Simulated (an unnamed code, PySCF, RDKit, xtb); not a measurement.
# Solving Si2H3OF, step by step

Only the formula Si2H3OF is given. Aim: find the structure of lowest free energy at 298.15 K, then its properties.

Plan: many cheap relaxations first (GFN2-xTB), then density-functional screening, relaxation at B3LYP-D3(BJ)/def2-SVP, vibrations and a final energy. The numbers are computed, not measured.

4 further runs of the same task are left out: 4 set aside as unsound or not needed.

**1. Drawing up candidates**

A program enumerates the bonding patterns with one Lewis structure each (two rings at most, one unusual centre or charged pair), with their diastereomers. O–O, O–halogen and N–halogen bonds and N–N–N chains are not drawn. That gives 23 candidates.

c008 O[Si](F)=[SiH2]; c033 O[Si@H](F)[SiH] (triplet); c073 [OH2+]/[Si-]=[SiH]/F; c081 [OH2+]/[Si-]=[SiH]\F; c165 F[Si]O[SiH3] (triplet); c195 O=[SiH][SiH2]F; c240 O/[SiH]=[SiH]/F; c254 F[Si-]1[OH+][SiH2]1; c341 O[SiH2][Si]F; c369 F[Si@@H]1O[SiH2]1; c441 F[Si]O[SiH3]; c470 F[Si@@H]1[OH+][SiH-]1; c477 O=[Si](F)[SiH3]; c481 F/[SiH]=[O+]/[SiH2-]; c515 O[Si@H](F)[SiH]; c615 O[SiH2][Si]F (triplet); c629 O/[SiH]=[SiH]\F; c807 F[SiH2]O[SiH] (triplet); c819 O[Si][SiH2]F; c872 F/[SiH]=[O+]\[SiH2-]; c889 O[Si][SiH2]F (triplet); c927 F[SiH2]O[SiH]; c999 O=[Si@H-](F)[SiH2+].

Candidates are built by distance geometry, with a force field where one applies, in up to four conformers (letters a to d). 10 starts with atoms placed at random are added, to find patterns that the rules miss.

**2. Cheap relaxation of all starts**

All 45 starts are relaxed the same way. One of them, c008a (enumerated, embedded by distance geometry and MMFF94), in full:

Contents of start.xyz:

```xyz
7
c008a
F      3.198661     0.218906     0.599674
O      1.650088     0.877381     2.709918
Si     2.037100    -0.330888     1.623041
Si     0.306603    -1.308955     0.533453
H      1.067131     0.591378     3.484429
H      0.706272    -2.374080    -0.396476
H     -0.808992    -1.665947     1.485176
```

Launch:

```console
$ xtb start.xyz --gfn 2 --opt
```

The program printed, shortened:

```text
* xtb version 6.7.1
[...]
          :  # basis functions                  31          :
[...]
          :  # electrons                        24          :
[...]
          :  Hamiltonian                  GFN2-xTB          :
[...]
          :  net charge                          0          :
          :  unpaired electrons                  0          :
[...]
   *** convergence criteria satisfied after 14 iterations ***
[...]
   *** GEOMETRY OPTIMIZATION CONVERGED AFTER 13 ITERATIONS ***
[...]
   *** convergence criteria satisfied after 3 iterations ***
[...]
         ::                     SUMMARY                     ::
         :::::::::::::::::::::::::::::::::::::::::::::::::::::
         :: total energy             -13.829543410738 Eh    ::
         :: gradient norm              0.000738728574 Eh/a0 ::
         :: HOMO-LUMO gap              1.886054737439 eV    ::
         ::.................................................::
         :: SCC energy               -13.902399993068 Eh    ::
         :: -> isotropic ES            0.047200078026 Eh    ::
         :: -> anisotropic ES         -0.000620628383 Eh    ::
         :: -> anisotropic XC         -0.001183111013 Eh    ::
         :: -> dispersion             -0.004542565695 Eh    ::
         :: repulsion energy           0.072856582329 Eh    ::
         :: add. restraining           0.000000000000 Eh    ::
         :: total charge              -0.000000000000 e     ::
         :::::::::::::::::::::::::::::::::::::::::::::::::::::
[...]
        12        2.0000           -0.3263155              -8.8795 (HOMO)
        13                         -0.2570042              -6.9934 (LUMO)
[...]
     #   Z          covCN         q      C6AA      α(0)
     1   9          0.705    -0.289    12.207     4.125
     2   8          1.576    -0.470    22.314     6.374
     3  14          2.441     0.459   177.766    29.126
     4  14          2.791     0.292   183.804    29.765
     5   1          0.809     0.285     0.769     1.377
     6   1          0.914    -0.133     6.898     4.108
     7   1          0.912    -0.143     7.330     4.235
[...]
     #   Z sym  total        # sym  WBO       # sym  WBO       # sym  WBO
 ---------------------------------------------------------------------------
     1   9      1.175 --     3      1.102
     2   8      2.201 --     3      1.212     5      0.904
     3  14      3.759 --     4      1.356     2      1.212     1      1.102
     4  14      3.270 --     3      1.356     6      0.914     7      0.912
     5   1      0.919 --     2      0.904
     6   1      0.982 --     4      0.914
     7   1      0.980 --     4      0.912
 ---------------------------------------------------------------------------
[...]
molecular dipole:
                 x           y           z       tot (Debye)
 q only:       -0.792      -0.359       0.469
   full:       -0.778      -0.287       0.678       2.723
molecular quadrupole (traceless):
[...]
          | TOTAL ENERGY              -13.829543410738 Eh   |
          | GRADIENT NORM               0.000738728574 Eh/α |
          | HOMO-LUMO GAP               1.886054737439 eV   |
           -------------------------------------------------
[...]
```

**3. Distinct minima at GFN2-xTB**

45 of the 45 relaxations converged; 12 ended on a minimum already found. 33 distinct structures remain, the lowest 22 here:

```csv
label,start,SMILES after,spin,energy (kcal/mol)
c441b,drawn,F[Si]O[SiH3],singlet,0.0
c927b,drawn,F[SiH2]O[SiH],singlet,5.6
c927a,drawn,F[SiH2]O[SiH],singlet,5.7
c195b,drawn,O=[SiH][SiH2]F,singlet,9.1
c477a,drawn,O=[Si](F)[SiH3],singlet,14.9
c369a,drawn,F[Si@@H]1O[SiH2]1,singlet,31.9
c382,random,[O][SiH2][SiH][F] ‡,singlet,36.3
c160,random,[O][SiH]([F])[SiH2] ‡,singlet,39.3
c872a,drawn,[F][SiH][O][SiH2] ‡,singlet,39.6
c999a,drawn,[O][SiH]([F])[SiH2] ‡,singlet,40.1
c330,random and drawn,O[Si][SiH2]F,singlet,41.8
c041,random,O[Si][SiH2]F,singlet,42.9
c341b,drawn,O[SiH2][Si]F,singlet,44.1
c515a,drawn,O[Si@H](F)[SiH],singlet,46.6
c431,random and drawn,O/[SiH]=[SiH]/F,singlet,50.6
c088,random,O/[SiH]=[SiH]/F,singlet,51.2
c780,random,O[Si](F)=[SiH2],singlet,53.6
c629a,drawn,O/[SiH]=[SiH]\F,singlet,53.7
c008a,drawn,O[Si](F)=[SiH2],singlet,56.0
c807a,drawn,F[SiH2]O[SiH],triplet,60.1
c807b,drawn,F[SiH2]O[SiH],triplet,60.2
c615b,drawn,O[SiH2][Si]F,triplet,79.9
```

‡ marks the bonded skeleton alone, with all bonds drawn single: no Lewis structure was assigned that passes a check against the bond lengths.

GFN2-xTB has no spin polarisation, so it can't rank spin states and is rough for open shells.

**4. Single points on the low minima**

A choice of the minima (the low ones first, few conformers of a pattern, up to a cap) and the lowest that fell apart get a single point at r2SCAN-D4/def2-SVP on the tight-binding geometry, and one at HF/STO-3G for comparison. The lowest singlets are also tried as triplets at the same geometry (label ending in t). The first, c441b:

Contents of input.yaml:

```yaml
crystal:
  periodic: [false, false, false]
  atoms:
    - {symbol: F, position_ang: [-0.130854, 0.506306, -1.076814]}
    - {symbol: O, position_ang: [0.343763, 0.747520, 1.335892]}
    - {symbol: Si, position_ang: [0.386610, 1.631871, -0.006366]}
    - {symbol: Si, position_ang: [0.093290, -0.587508, 2.232687]}
    - {symbol: H, position_ang: [-0.413479, -1.671183, 1.394136]}
    - {symbol: H, position_ang: [-0.886151, -0.158931, 3.228382]}
    - {symbol: H, position_ang: [1.410920, -0.890449, 2.786427]}
basis:
  gaussian: {orbitals: def2-SVP}
hamiltonian: {xc: r2scan, dispersion: d4}
scf: {lower_state_search: off}
```

Launch:

```console
$ dft run input.yaml --threads 2 --pin off --max-ram 4350MiB --events-out events.jsonl --progress --plain --runs-dir runs
```

The program printed, shortened:

```text
Warning: RAYON_NUM_THREADS=2 ignored (pool sized by the plan → 2); use --threads N
Functional definition: r2SCAN
  name "r2SCAN"
[...]
857 factors; their error is unknown
[...]
mean field -20558.04386862 eV, -755.4941774290 hartree, gradient 1.3e-6 eV, S^2 0.000000; 0 other end points of the search recorded, 0 dependent functions left out
reference -20558.04387854 eV, -755.4941777937 hartree; 24, 24 occupied and 55, 55 virtual orbitals, 857 factors
Total energy: -20558.07859119 eV, -755.4954534602 hartree
Checks for a lower state left out: stability, starts, cluster_reference, orbital_swaps, neighbouring_geometries, increment
```

It took 1.4 s on 2 threads of Arm Neoverse V2, shared host.

Relative energies in kcal/mol, each column from its lowest structure that stays in one piece:

```csv
label,SMILES,spin,GFN2-xTB,HF/STO-3G,r2SCAN-D4/def2-SVP
c441b,F[Si]O[SiH3],singlet,0.0,0.0,0.0
c927b,F[SiH2]O[SiH],singlet,5.6,20.4,14.6
c927a,F[SiH2]O[SiH],singlet,5.7,20.6,14.8
c369a,F[Si@@H]1O[SiH2]1,singlet,31.9,49.5,17.7
c477a,O=[Si](F)[SiH3],singlet,14.9,53.7,29.9
c807a,F[SiH2]O[SiH],triplet,60.1,63.4,43.0
c807b,F[SiH2]O[SiH],triplet,60.2,63.0,43.0
c195b,O=[SiH][SiH2]F,singlet,9.1,61.6,43.0
c872a,[F][SiH][O][SiH2] ‡,singlet,39.6,86.1,55.8
c160,[O][SiH]([F])[SiH2] ‡,singlet,39.3,125.8,63.0
c441bt,F[Si]O[SiH3],triplet,–,–,69.0
c382,[O][SiH2][SiH][F] ‡,singlet,36.3,120.6,70.5
c470a,[F][SiH].[OH][SiH] ‡,singlet,81.9,77.6,77.8
```

‡ marks the bonded skeleton alone, with all bonds drawn single: no Lewis structure was assigned that passes a check against the bond lengths.

**5. Refinement at B3LYP-D3(BJ)/def2-SVP**

4 candidates are relaxed at B3LYP-D3(BJ)/def2-SVP (chosen among the lowest in one piece). The first, c441b:

Changes to input.yaml since step 4:

```diff
@@ -12,3 +12,4 @@
   gaussian: {orbitals: def2-SVP}
-hamiltonian: {xc: r2scan, dispersion: d4}
+hamiltonian: {xc: {name: B3LYP}, dispersion: d3bj}
 scf: {lower_state_search: off}
+relax: {f_tol: 0.003}
```

Launch:

```console
$ dft run input.yaml --threads 2 --pin off --max-ram 4350MiB --events-out events.jsonl --progress --plain --runs-dir runs
```

The program printed, shortened:

```text
Warning: RAYON_NUM_THREADS=2 ignored (pool sized by the plan → 2); use --threads N
[...]
Functional definition: B3LYP
  name "B3LYP"
[...]
784 factors; integrals over basis functions are off by at most 4.6e-4 eV
[...]
mean field -20562.89431758 eV, -755.6724281408 hartree, gradient 3.7e-6 eV, S^2 0.000000; 0 other end points of the search recorded, 0 dependent functions left out
[...]
reference -20562.89456094 eV, -755.6724370839 hartree; 24, 24 occupied and 55, 55 virtual orbitals, 784 factors
relax step   1: F+E_penalty+E_count = -20563.15352124 eV  Δ(F+E_penalty+E_count) = +0.000e0 eV  max|allowed force component| = 1.087e0 eV/Å  Δτ_max = 0.0000 Å  (13 SCF iters, accepted)
[...]
relax step   9: F+E_penalty+E_count = -20563.31602822 eV  Δ(F+E_penalty+E_count) = -5.880e-7 eV  max|allowed force component| = 1.548e-2 eV/Å  Δτ_max = 0.0138 Å  (20 SCF iters, accepted)
[...]
relax step  34: F+E_penalty+E_count = -20563.32932616 eV  Δ(F+E_penalty+E_count) = -1.680e-6 eV  max|allowed force component| = 1.677e-3 eV/Å  Δτ_max = 0.0036 Å  (14 SCF iters, accepted)
Total energy: -20563.32956913 eV, -755.6884233400 hartree
Atom 0 at     0.746920     0.340355    -0.935390 Å, force     0.000227    -0.000956    -0.000125 eV/Å
Atom 1 at    -0.142205     0.936439     1.368451 Å, force    -0.001257    -0.000467     0.001677 eV/Å
Atom 2 at     0.134978     1.630944    -0.111819 Å, force     0.000183     0.001196    -0.000401 eV/Å
Atom 3 at    -0.009691    -0.519630     2.204892 Å, force     0.000854    -0.001235     0.001213 eV/Å
Atom 4 at    -0.831654    -1.563832     1.534214 Å, force     0.000823     0.000267    -0.000692 eV/Å
Atom 5 at    -0.509095    -0.297238     3.586670 Å, force    -0.000309     0.001527    -0.000570 eV/Å
Atom 6 at     1.414845    -0.949412     2.247326 Å, force    -0.000523    -0.000332    -0.001101 eV/Å
Dipole moment:    -0.049435    -0.013325     0.167646 e Å
Checks for a lower state left out: stability, starts, cluster_reference, orbital_swaps, neighbouring_geometries, increment
```

Run time: 38 s. Hardware: 2 threads of Arm Neoverse V2, shared host.

Energy change by step (eV): 0.0000, -0.1355, -0.1587, -0.1598, -0.1608, -0.1620, -0.1624, -0.1625, -0.1625, -0.1625, -0.1625, -0.1626, -0.1626, -0.1627, -0.1628, -0.1630, -0.1633, -0.1637, -0.1650, -0.1581, -0.1637, -0.1662, -0.1680, -0.1684, -0.1716, -0.1721, -0.1731, -0.1748, -0.1753, -0.1756.

After the run. Bond lengths: F1–Si3 1.649 Å, O2–Si3 1.658 Å, O2–Si4 1.684 Å, Si4–H5 1.489 Å, Si4–H6 1.486 Å, Si4–H7 1.489 Å. Angles: F1–Si3–O2 100.4°, Si3–O2–Si4 142.4°, O2–Si4–H5 109.8°, O2–Si4–H6 107.8°, O2–Si4–H7 109.8°, H5–Si4–H6 109.8°, H5–Si4–H7 109.8°, H6–Si4–H7 109.8°.

**6. After refinement**

```csv
label,spin,r2SCAN-D4/def2-SVP (kcal/mol),"B3LYP-D3(BJ)/def2-SVP, relaxed (kcal/mol)",time,note
c441b,singlet,0.0,0.0,38 s,
c927b,singlet,14.6,14.5,23 s,
c927a,singlet,14.8,14.5,19 s,same minimum as c927b
c369a,singlet,17.7,24.6,8.7 s,
```

c441b: Bond lengths: F1–Si3 1.649 Å, O2–Si3 1.658 Å, O2–Si4 1.684 Å, Si4–H5 1.489 Å, Si4–H6 1.486 Å, Si4–H7 1.489 Å. Angles: F1–Si3–O2 100.4°, Si3–O2–Si4 142.4°, O2–Si4–H5 109.8°, O2–Si4–H6 107.8°, O2–Si4–H7 109.8°, H5–Si4–H6 109.8°, H5–Si4–H7 109.8°, H6–Si4–H7 109.8°.

c927b: Bond lengths: F1–Si3 1.621 Å, O2–Si3 1.659 Å, O2–Si4 1.680 Å, Si3–H5 1.484 Å, Si3–H6 1.480 Å, Si4–H7 1.555 Å. Angles: F1–Si3–O2 108.1°, Si3–O2–Si4 142.7°, F1–Si3–H5 107.8°, F1–Si3–H6 108.1°, O2–Si3–H5 110.2°, O2–Si3–H6 108.9°, O2–Si4–H7 97.3°, H5–Si3–H6 113.6°.

c927a: Bond lengths: F1–Si3 1.621 Å, O2–Si3 1.659 Å, O2–Si4 1.680 Å, Si3–H5 1.480 Å, Si3–H6 1.483 Å, Si4–H7 1.555 Å. Angles: F1–Si3–O2 108.0°, Si3–O2–Si4 142.7°, F1–Si3–H5 108.1°, F1–Si3–H6 107.8°, O2–Si3–H5 108.8°, O2–Si3–H6 110.2°, O2–Si4–H7 97.3°, H5–Si3–H6 113.7°.

c369a: Bond lengths: F1–Si3 1.622 Å, O2–Si3 1.691 Å, O2–Si4 1.741 Å, Si3–Si4 2.210 Å, Si3–H5 1.480 Å, Si4–H6 1.488 Å, Si4–H7 1.486 Å. Some angles: F1–Si3–O2 114.2°, F1–Si3–Si4 123.0°, O2–Si3–Si4 50.9°, Si3–O2–Si4 80.2°, O2–Si4–Si3 48.9°, F1–Si3–H5 106.1°, O2–Si3–H5 115.5°, Si4–Si3–H5 130.5°, O2–Si4–H6 113.9°, O2–Si4–H7 113.9°.

**7. Harmonic analysis of the finalists**

The lowest few in one piece go on as finalists. Harmonic vibrations at B3LYP-D3(BJ)/def2-SVP test each finalist and give the zero-point energy and the thermal terms. The first, c441b:

Contents of input.yaml:

```yaml
crystal:
  periodic: [false, false, false]
  atoms:
    - {symbol: F, position_ang: [0.746920, 0.340355, -0.935390]}
    - {symbol: O, position_ang: [-0.142205, 0.936439, 1.368451]}
    - {symbol: Si, position_ang: [0.134978, 1.630944, -0.111819]}
    - {symbol: Si, position_ang: [-0.009691, -0.519630, 2.204892]}
    - {symbol: H, position_ang: [-0.831654, -1.563832, 1.534214]}
    - {symbol: H, position_ang: [-0.509095, -0.297238, 3.586670]}
    - {symbol: H, position_ang: [1.414845, -0.949412, 2.247326]}
basis:
  gaussian: {orbitals: def2-SVP}
hamiltonian: {xc: {name: B3LYP}, dispersion: d3bj}
scf: {lower_state_search: off}
phonons: {}
```

Launch:

```console
$ dft run input.yaml --threads 2 --pin off --max-ram 4350MiB --events-out events.jsonl --progress --plain --runs-dir runs
```

The program printed, shortened:

```text
Warning: RAYON_NUM_THREADS=2 ignored (pool sized by the plan → 2); use --threads N
Functional definition: B3LYP
  name "B3LYP"
[...]
789 factors; integrals over basis functions are off by at most 3.2e-4 eV
[...]
mean field -20563.06995169 eV, -755.6788825752 hartree, gradient 2.7e-6 eV, S^2 0.000000; 0 other end points of the search recorded, 0 dependent functions left out
[...]
reference -20563.07019691 eV, -755.6788915868 hartree; 24, 24 occupied and 55, 55 virtual orbitals, 789 factors
[...]
789 factors; integrals over basis functions are off by at most 3.2e-4 eV
[...]
mean field -20563.06994927 eV, -755.6788824861 hartree, gradient 2.3e-6 eV, S^2 0.000000; 0 other end points of the search recorded, 0 dependent functions left out
[...]
reference -20563.07019449 eV, -755.6788914981 hartree; 24, 24 occupied and 55, 55 virtual orbitals, 789 factors
[...]
Total energy: -20563.32957661 eV, -755.6884236152 hartree
Atom 0 at     0.746920     0.340355    -0.935390 Å, force     0.000188    -0.000982     0.000012 eV/Å
Atom 1 at    -0.142205     0.936439     1.368451 Å, force    -0.001165    -0.000493     0.001677 eV/Å
Atom 2 at     0.134978     1.630944    -0.111819 Å, force     0.000148     0.001226    -0.000446 eV/Å
Atom 3 at    -0.009691    -0.519630     2.204892 Å, force     0.000858    -0.001237     0.001217 eV/Å
Atom 4 at    -0.831654    -1.563832     1.534214 Å, force     0.000782     0.000240    -0.000745 eV/Å
Atom 5 at    -0.509095    -0.297238     3.586670 Å, force    -0.000352     0.001555    -0.000582 eV/Å
Atom 6 at     1.414845    -0.949412     2.247326 Å, force    -0.000460    -0.000308    -0.001134 eV/Å
Dipole moment:    -0.049441    -0.013327     0.167644 e Å
Vibrations: 69.28 72.61 138.19 368.62 605.89 728.06 736.53 824.84 956.74 961.49 975.59 1049.84 2241.10 2243.54 2255.82 cm⁻¹, zero-point energy 0.882033 eV
Checks for a lower state left out: stability, starts, cluster_reference, orbital_swaps, neighbouring_geometries, increment
```

Run time: 36 s. Hardware: 2 threads of Arm Neoverse V2, shared host.

**8. Zero-point energy and free-energy terms**

At 298.15 K and 1 atm, ideal gas, rigid rotor and harmonic oscillator:

```csv
label,SMILES,spin,point group,lowest mode (cm⁻¹),zero-point (kcal/mol),G − E (kcal/mol)
c441b,F[Si]O[SiH3],singlet,Cs,69,20.3,1.0
c927b,F[SiH2]O[SiH],singlet,C1,42,20.0,0.4
c369a,F[Si@@H]1O[SiH2]1,singlet,C1,186,20.7,2.4
```

Chiral structures get −RT ln 2 for their mirror image.

**9. Last filter: a higher level**

Each finalist gets a single point at CCSD(T)/def2-TZVP.

c441b, CCSD(T)/def2-TZVP:

Changes to input.yaml since step 7:

```diff
@@ -11,5 +11,8 @@
 basis:
-  gaussian: {orbitals: def2-SVP}
-hamiltonian: {xc: {name: B3LYP}, dispersion: d3bj}
-scf: {lower_state_search: off}
-phonons: {}
+  gaussian:
+    orbitals: def2-TZVP
+correlation:
+  method: ccsd_t
+  frozen_orbitals: {F: 1, H: 0, Si: 5, O: 1}
+magnetization:
+  spin_polarized: false
```

Launch:

```console
$ dft run input.yaml --threads 2 --pin off --max-ram 4350MiB --events-out events.jsonl --progress --plain --runs-dir runs
```

The program printed, shortened:

```text
Warning: RAYON_NUM_THREADS=2 ignored (pool sized by the plan → 2); use --threads N
Functional definition: HF
  name "HF"
[...]
994 factors; integrals over basis functions are off by at most 1.1e-3 eV
[...]
mean field -20521.27995385 eV, -754.1431284808 hartree, gradient 4.7e-6 eV, S^2 0.000000; 0 other end points of the search recorded, 0 dependent functions left out
12 core orbitals not correlated: weight in the atoms' cores, before any rotation towards them, 1.000 or more for the frozen orbitals, at most 0.000 for the correlated occupied ones
reference -20521.27995385 eV, -754.1431284808 hartree; 12, 12 occupied and 130, 130 virtual orbitals, 994 factors
second order -18.95899196 eV of doubles, -0.00000000 eV of singles
cycle   1  -19.12139649 eV  change   -1.6e-1 eV  update   1.1e-1
[...]
cycle  10  -19.78887007 eV  change   -2.7e-6 eV  update   9.0e-6
perturbative correction -0.67648437 eV, -0.0248603420 hartree
Total energy: -20541.74530829 eV, -754.8952163847 hartree
```

It took 25 s on 2 threads of Arm Neoverse V2, shared host; peak memory 1 GiB.

**10. c927b at CCSD(T)/def2-TZVP**

Contents of input.yaml:

```yaml
crystal:
  periodic: [false, false, false]
  atoms:
    - {symbol: F, position_ang: [0.807531, 1.427900, -0.646302]}
    - {symbol: O, position_ang: [0.584117, 2.478217, 1.781782]}
    - {symbol: Si, position_ang: [0.558220, 1.064218, 0.913657]}
    - {symbol: Si, position_ang: [1.570902, 3.436560, 2.746173]}
    - {symbol: H, position_ang: [1.659842, 0.173298, 1.353507]}
    - {symbol: H, position_ang: [-0.783735, 0.452863, 1.035206]}
    - {symbol: H, position_ang: [2.782452, 2.463824, 2.816544]}
basis:
  gaussian: {orbitals: def2-TZVP}
correlation: {method: ccsd_t, frozen_orbitals: {F: 1, H: 0, Si: 5, O: 1}}
```

Launch:

```console
$ dft run input.yaml --threads 2 --pin off --max-ram 4350MiB --events-out events.jsonl --progress --plain --runs-dir runs
```

The program printed, shortened:

```text
Warning: RAYON_NUM_THREADS=2 ignored (pool sized by the plan → 2); use --threads N
Functional definition: HF
  name "HF"
[...]
996 factors; integrals over basis functions are off by at most 8.0e-4 eV
[...]
mean field -20520.79192211 eV, -754.1251936453 hartree, gradient 2.5e-6 eV, S^2 0.000000; 0 other end points of the search recorded, 0 dependent functions left out; unrestricted orbitals would lower it
12 core orbitals not correlated: weight in the atoms' cores, before any rotation towards them, 1.000 or more for the frozen orbitals, at most 0.000 for the correlated occupied ones
reference -20520.79192211 eV, -754.1251936453 hartree; 12, 12 occupied and 130, 130 virtual orbitals, 996 factors
second order -18.85095465 eV of doubles, -0.00000000 eV of singles
cycle   1  -19.07083577 eV  change   -2.2e-1 eV  update   1.1e-1
[...]
cycle  11  -19.73262568 eV  change    2.1e-5 eV  update   8.5e-6
perturbative correction -0.65559218 eV, -0.0240925684 hartree
Total energy: -20541.18013997 eV, -754.8744468320 hartree
```

Run time: 26 s. Hardware: 2 threads of Arm Neoverse V2, shared host; peak memory 1 GiB.

For c927b the log finds that unrestricted Hartree-Fock orbitals lie lower, a sign to watch the closed-shell reference there.

**11. Free energies and the winner**

Energies in kcal/mol from c441b; G adds the thermal terms to the CCSD(T)/def2-TZVP energy. The columns left of the relaxed level are at the tight-binding geometries.

```csv
label,SMILES,spin,GFN2-xTB,HF/STO-3G,r2SCAN-D4/def2-SVP,B3LYP-D3(BJ)/def2-SVP,HF/def2-TZVP,MP2/def2-TZVP,CCSD(T)/def2-TZVP,G,share at equilibrium,T1
c441b,F[Si]O[SiH3],singlet,0.0,0.0,0.0,0.0,0.0,0.0,0.0,0.0,100.0 %,0.015
c927b,F[SiH2]O[SiH],singlet,5.6,20.4,14.6,14.5,11.3,13.7,13.0,12.4,< 0.1 %,0.014
c369a,F[Si@@H]1O[SiH2]1,singlet,31.9,49.5,17.7,24.6,27.2,19.3,21.2,22.6,< 0.1 %,0.015
```

Lowest found: c441b, `F[Si]O[SiH3]`, a singlet of point group Cs. Bond lengths: F1–Si3 1.649 Å, O2–Si3 1.658 Å, O2–Si4 1.684 Å, Si4–H5 1.489 Å, Si4–H6 1.486 Å, Si4–H7 1.489 Å. Angles: F1–Si3–O2 100.4°, Si3–O2–Si4 142.4°, O2–Si4–H5 109.8°, O2–Si4–H6 107.8°, O2–Si4–H7 109.8°, H5–Si4–H6 109.8°, H5–Si4–H7 109.8°, H6–Si4–H7 109.8°.

```xyz
7

F     0.7469    0.3404   -0.9354
O    -0.1422    0.9364    1.3685
Si    0.1350    1.6309   -0.1118
Si   -0.0097   -0.5196    2.2049
H    -0.8317   -1.5638    1.5342
H    -0.5091   -0.2972    3.5867
H     1.4148   -0.9494    2.2473
```

[end of part 1 of 2]
